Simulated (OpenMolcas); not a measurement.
# A workflow on F

We compute a series of 9 runs (ROHF/cc-pVTZ, CASSCF(7,4)/cc-pVTZ, CASPT2(7,4)/cc-pVTZ, CASPT2[IPEA 0](7,4)/cc-pVTZ, SC-NEVPT2(7,4)/cc-pVTZ, PC-NEVPT2(7,4)/cc-pVTZ, MC-PDFT[tPBE](7,4)/cc-pVTZ, MC-PDFT[ftPBE](7,4)/cc-pVTZ, and more) of F. 

The calculation is run with OpenMolcas 26.06.

54 further runs of the same task are left out: 54 set aside as unsound or not needed.

**1. The energy at ROHF/cc-pVTZ (run 1)**

Contents of step1.input:

```
* F Hartree-Fock

&GATEWAY
  BASLIB=$CurrDir
  COORD
  1
  angstrom
  F        0.000000       0.000000       0.000000
  BASIS=cc-pVTZ
  GROUP=NoSym

&SEWARD

&SCF
  UHF
  SPIN=2
  PRORBITALS=1

&RASSCF
  FILEORB=$Project.UnaOrb
  SPIN=2
  NACTEL=1 0 0
  INACTIVE=4
  RAS2=1
  OUTORBITALS=Canonical
  ORBLISTING=Few
```

The basis set cc-pVTZ is read from a file made from the Basis Set Exchange's data (not shown).

On the command line:

```console
$ export MOLCAS_MEM=1860
$ pymolcas step1.input > step1.log
```

Log (excerpt; [...] marks lines left out):

```text
--- Start Module: gateway ---
[...]
--- Stop Module: gateway /rc=_RC_ALL_IS_WELL_ ---
[...]
      Basis functions           30
[...]
--- Start Module: scf ---
[...]
       Convergence after   9 Iterations
[...]
::    Total SCF energy                                -99.4055248597
[...]
      Total spin, S                                     0.5017057916
[...]
--- Stop Module: scf /rc=_RC_ALL_IS_WELL_ ---
--- Start Module: rasscf ---
[...]
      Number of active orbitals                  1
[...]
      Spin quantum number                      0.5
[...]
      Active orbitals                            1
[...]
      Number of CSFs                             1
[...]
      Number of root(s) required                 1
[...]
      Convergence after  6 iterations
[...]
      printout of CI-coefficients larger than  0.05 for root  1
      energy=     -99.400935
      conf/sym  1     Coeff  Weight
             1  u   1.00000 1.00000
      Natural orbitals and occupation numbers for root  1
      sym 1:   1.000000
      ************************************************************************************************************************
      *                                                    Final results                                                     *
[...]
::    RASSCF root number  1 Total energy:    -99.40093527
[...]
      Total electronic charge=    9.000000
      Total            charge=   -0.000000
[...]
      Dipole Moment (debye):
      Origin of the operator (angstrom)=    0.0000    0.0000    0.0000
                   X= -3.2431E-16               Y=  2.8782E-17               Z=  3.4847E-16           Total=  4.7690E-16
      Quadrupole Moment (debye*angstrom):
[...]
--- Stop Module: rasscf /rc=_RC_ALL_IS_WELL_ ---
[...]
```

Run time: 3.6 s. Hardware: 1 thread of AMD EPYC 7R43 (Zen 3), shared host; peak memory 0.37 GiB.

**2. The F atom: the energy at CASSCF(7,4)/cc-pVTZ (run 2)**

Contents of step2.input:

```
&GATEWAY
BASLIB=$CurrDir
COORD
1
angstrom
F        0.000000       0.000000       0.000000
BASIS=cc-pVTZ
GROUP=NoSym
&SEWARD
&RASSCF
FILEORB=$CurrDir/step1.RasOrb
SPIN=2
NACTEL=7 0 0
INACTIVE=1
RAS2=4
ORBLISTING=Few
ORBAPPEAR=Compact
```

The basis set cc-pVTZ is read from a file made from the Basis Set Exchange's data (not shown).

Run the same way, it converges to -99.40094 Eh (log not shown).

Runs 3 to 8 aren't shown in full; the table further down has their settings and results.

**3. The F atom: the energy at MRCI(7,4)/cc-pVTZ (run 9)**

Contents of step9.inp:

```
&GATEWAY
 BASLIB=$CurrDir
 COORD
 1
 angstrom
 F        0.000000       0.000000       0.000000
 BASIS=cc-pVTZ
 GROUP=NoSym

&SEWARD

&RASSCF
 FILEORB=$CurrDir/step2.RasOrb
 SPIN=2
 NACTEL=7 0 0
 INACTIVE=1
 RAS2=4
 ORBLISTING=Few
 ORBAPPEAR=Compact

&MOTRA
 LUMORB
 FROZEN=1

&GUGA
 ELECTRONS=7
 SPIN=2
 INACTIVE=0
 ACTIVE=4
 CIALL=1

&MRCI
 SDCI
```

The basis set cc-pVTZ is read from a file made from the Basis Set Exchange's data (not shown).

On the command line:

```console
$ export MOLCAS_MEM=1860
$ pymolcas step9.inp > step9.log
```

Log (excerpt; [...] marks lines left out):

```text
--- Start Module: gateway ---
[...]
--- Stop Module: gateway /rc=_RC_ALL_IS_WELL_ ---
[...]
      Basis functions           30
[...]
      Number of active orbitals                  4
[...]
      Spin quantum number                      0.5
[...]
      Active orbitals                            4
[...]
      Number of CSFs                             4
[...]
      Number of root(s) required                 1
[...]
 ###    WARNING: Problems in orbital optimization.                           ###
 ###############################################################################
  Warning: In symmetry  1, orbital p=   2 has diagonal density matrix element D(p,p) close to two. (2 - D(p,p))=  0.000000E+00
[...]
      Convergence after  4 iterations
[...]
      printout of CI-coefficients larger than  0.05 for root  1
      energy=     -99.400935
      conf/sym  1111     Coeff  Weight
             1  222u   1.00000 1.00000
      Natural orbitals and occupation numbers for root  1
      sym 1:   2.000000   2.000000   2.000000   1.000000
      ************************************************************************************************************************
      *                                                    Final results                                                     *
[...]
::    RASSCF root number  1 Total energy:    -99.40093527
[...]
      Dipole Moment (debye):
      Origin of the operator (angstrom)=    0.0000    0.0000    0.0000
                   X= -3.2430E-16               Y=  2.8782E-17               Z=  3.4847E-16           Total=  4.7690E-16
      Quadrupole Moment (debye*angstrom):
[...]
      *** WARNING: Default frozen orbitals is overwritten by user input.
      *** Default values:   1
[...]
--- Start Module: guga ---
[...]
--- Stop Module: guga /rc=_RC_ALL_IS_WELL_ ---
--- Start Module: mrci ---
[...]
       (But an ACPF correction will be computed)
       USE THE DEFAULT ACPF G-VALUE GFAC=  0.28571428571428570
[...]
                      CI ENERGY:   -99.61238739
[...]
                ACPF CORRECTION:    -0.00526091
[...]
      Total electronic charge=    9.000000
      Total            charge=    0.000000
[...]
     ACPF CORRECTION:     -0.00526091
[...]
  CI State   1     Total energy:    -99.61238739     QDav:     -0.00743931     QACPF:     -0.00526091
[...]
--- Stop Module: mrci /rc=_RC_ALL_IS_WELL_ ---
[...]
```

Wall time 2.6 s (1 thread of AMD EPYC 7R43 (Zen 3), shared host); peak memory 0.37 GiB.

**4. The series**

| run | level | active rule | inactive | energy (Eh) | dipole moment (D) of the reference | wall time |
| --- | --- | --- | --- | --- | --- | --- |
| 1 | ROHF/cc-pVTZ | – | – | -99.400935 | 0.00 | 3.6 s |
| 2 | CASSCF(7,4)/cc-pVTZ | full valence | 1 | -99.400935 | 0.00 | 2.2 s |
| 3 | CASPT2(7,4)/cc-pVTZ | full valence | 1 | -99.608579 | 0.00 | 2.4 s |
| 4 | CASPT2[IPEA 0](7,4)/cc-pVTZ | full valence | 1 | -99.610948 | 0.00 | 2.7 s |
| 5 | SC-NEVPT2(7,4)/cc-pVTZ | full valence | 1 | -99.585731 | 0.00 | 3.3 s |
| 6 | PC-NEVPT2(7,4)/cc-pVTZ | full valence | 1 | -99.586100 | 0.00 | 2.3 s |
| 7 | MC-PDFT[tPBE](7,4)/cc-pVTZ | full valence | 1 | -99.646756 | 0.00 | 2.6 s |
| 8 | MC-PDFT[ftPBE](7,4)/cc-pVTZ | full valence | 1 | -99.677642 | 0.00 | 2.7 s |
| 9 | MRCI(7,4)/cc-pVTZ | full valence | 1 | -99.612387 | 0.00 | 2.6 s |

**5. What came out**

```
                                     quantity         value
                  F atom, run 9: total energy  -99.61239 Eh
F atom, run 9: dipole moment (CASSCF density)        0.00 D
```

What this shows: Below the ROHF energy at the same shape and in the same basis (cc-pVTZ): CASSCF(7,4) +0.0 mEh; CASPT2(7,4) -207.6 mEh; CASPT2[IPEA 0](7,4) -210.0 mEh; SC-NEVPT2(7,4) -184.8 mEh; PC-NEVPT2(7,4) -185.2 mEh; MRCI(7,4) -211.5 mEh. Active-space methods hold only the correlation inside their space unless a perturbation or CI step follows. All runs together took 24 s, the longest 3.6 s.
